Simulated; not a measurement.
# Sn4Pd: properties at the relaxed cell

One table from this session's results is given with a row withheld; the runs are named, their logs left out.

Program: an electronic-structure code. Level of theory: DFT PBE, scalar-relativistic, plane waves, PAW. These are calculated values, not measurements.

## Starting point

Symmetry: Ccce, No. 68, orthorhombic system. The conventional cell has a = 6.557 Å, b = 11.656 Å, c = 6.521 Å, α = 90.00°, β = 90.00°, γ = 90.00°. Sn (site symmetry 1) is surrounded by 2 Pd at 2.83 to 2.84 Å and 7 Sn at 3.10 to 3.44 Å. Pd (site symmetry 222) is surrounded by 8 Sn at 2.82 to 2.84 Å.

As a file:

```xyz
10
Lattice="6.5210 0.0000 0.0000 0.0000 3.2785 5.8278 0.0000 -3.2785 5.8278" Properties=species:S:1:pos:R:3 pbc="T T T"
Sn    1.1115   -1.1095    7.3283
Sn    5.4095    1.1095    7.3283
Sn    2.1490    2.1690    7.3283
Sn    4.3720   -2.1690    7.3283
Sn    2.1492   -2.1695    4.4086
Sn    4.3717    2.1695    4.4086
Sn    1.1112    1.1090    4.4086
Sn    5.4097   -1.1090    4.4086
Pd    0.0000    0.0000    0.0401
Pd    3.2605    0.0000    5.8680
```

It is the result of an earlier relaxation at this level (volume 24.92 Å³/atom; gap on the mesh: none (metal)).

Set-up of the first run:

Input file input.yaml:

```yaml
crystal:
  lattice:
    - [6.520978653, 0.0, 0.0]
    - [0.0, 3.2785260249, 5.8278221484]
    - [0.0, -3.2785260249, 5.8278221484]
  atoms:
    - { symbol: Sn, position: [0.1704499597, 0.4595234606, 0.7979492812] }
    - { symbol: Sn, position: [0.8295500403, 0.7979492812, 0.4595234606] }
    - { symbol: Sn, position: [0.3295500403, 0.9595234606, 0.2979492812] }
    - { symbol: Sn, position: [0.6704499597, 0.2979492812, 0.9595234606] }
    - { symbol: Sn, position: [0.3295894371, 0.0473731724, 0.7091098738] }
    - { symbol: Sn, position: [0.6704105629, 0.7091098738, 0.0473731724] }
    - { symbol: Sn, position: [0.1704105629, 0.5473731724, 0.2091098738] }
    - { symbol: Sn, position: [0.8295894371, 0.2091098738, 0.5473731724] }
    - { symbol: Pd, position: [0.0, 0.003444212, 0.003444212] }
    - { symbol: Pd, position: [0.5, 0.503444212, 0.503444212] }
basis:
  ecutwfc: 420
kpoints:
  mp_grid: { grid: [6, 6, 6] }
hamiltonian:
  xc: pbesol
scf:
  occupations: { method: gaussian, width: 0.1 }
output:
  forces: true
  stress: true
  eigenvalues: true
relax:
  adjacent_minimum: "off"
  f_tol: 0.005
  max_steps: 50
  cell: { stress_tol: 0.05 }
```

The run is started by

```sh
$ dft run input.yaml --threads 8 --pin off --max-ram 22528MiB --backend cpu --events-out ev --progress --plain --runs-dir out
```

Among the steps run: The cell under PBEsol; The cell under PBE+D3(BJ); The cell under LDA; Relaxing with r2SCAN.

One table of the session follows, with a row left open; its other results are not shown here.

```
functional  a (Å)  b (Å)  c (Å)  volume (Å³/atom)
       PBE  6.521  6.687  6.687             24.92
    PBEsol      ?      ?      ?                 ?
PBE+D3(BJ)  6.421  6.575  6.575             23.77
       LDA  6.336  6.508  6.508             22.93
    r2SCAN  6.432  6.639  6.639             24.15
```

Estimate the missing values for PBEsol.

**Answer.** a (Å): 6.399; b (Å): 6.562; c (Å): 6.562; volume (Å³/atom): 23.57. In the column «a (Å)» it lies between LDA (6.336) and PBE+D3(BJ) (6.421).

The volumes rise in the order LDA, PBEsol, PBE+D3(BJ), r2SCAN, PBE, over 8.7 %. PBEsol comes nearest to the reported cell (+0.1 %).

Wall time of the runs with 10 atoms in the input, where recorded: PBE cell relaxation, 87 s; PBE+D3(BJ) cell relaxation, 87 s; LDA cell relaxation, 89 s; PBEsol cell relaxation, 91 s; r2SCAN cell relaxation, 3.1 min. They ran on 8 threads of Intel Xeon Platinum 8259CL (Skylake/Cascade Lake). This isn't a like-for-like benchmark. The hosts were shared, so the times are rough. The program was a development build.
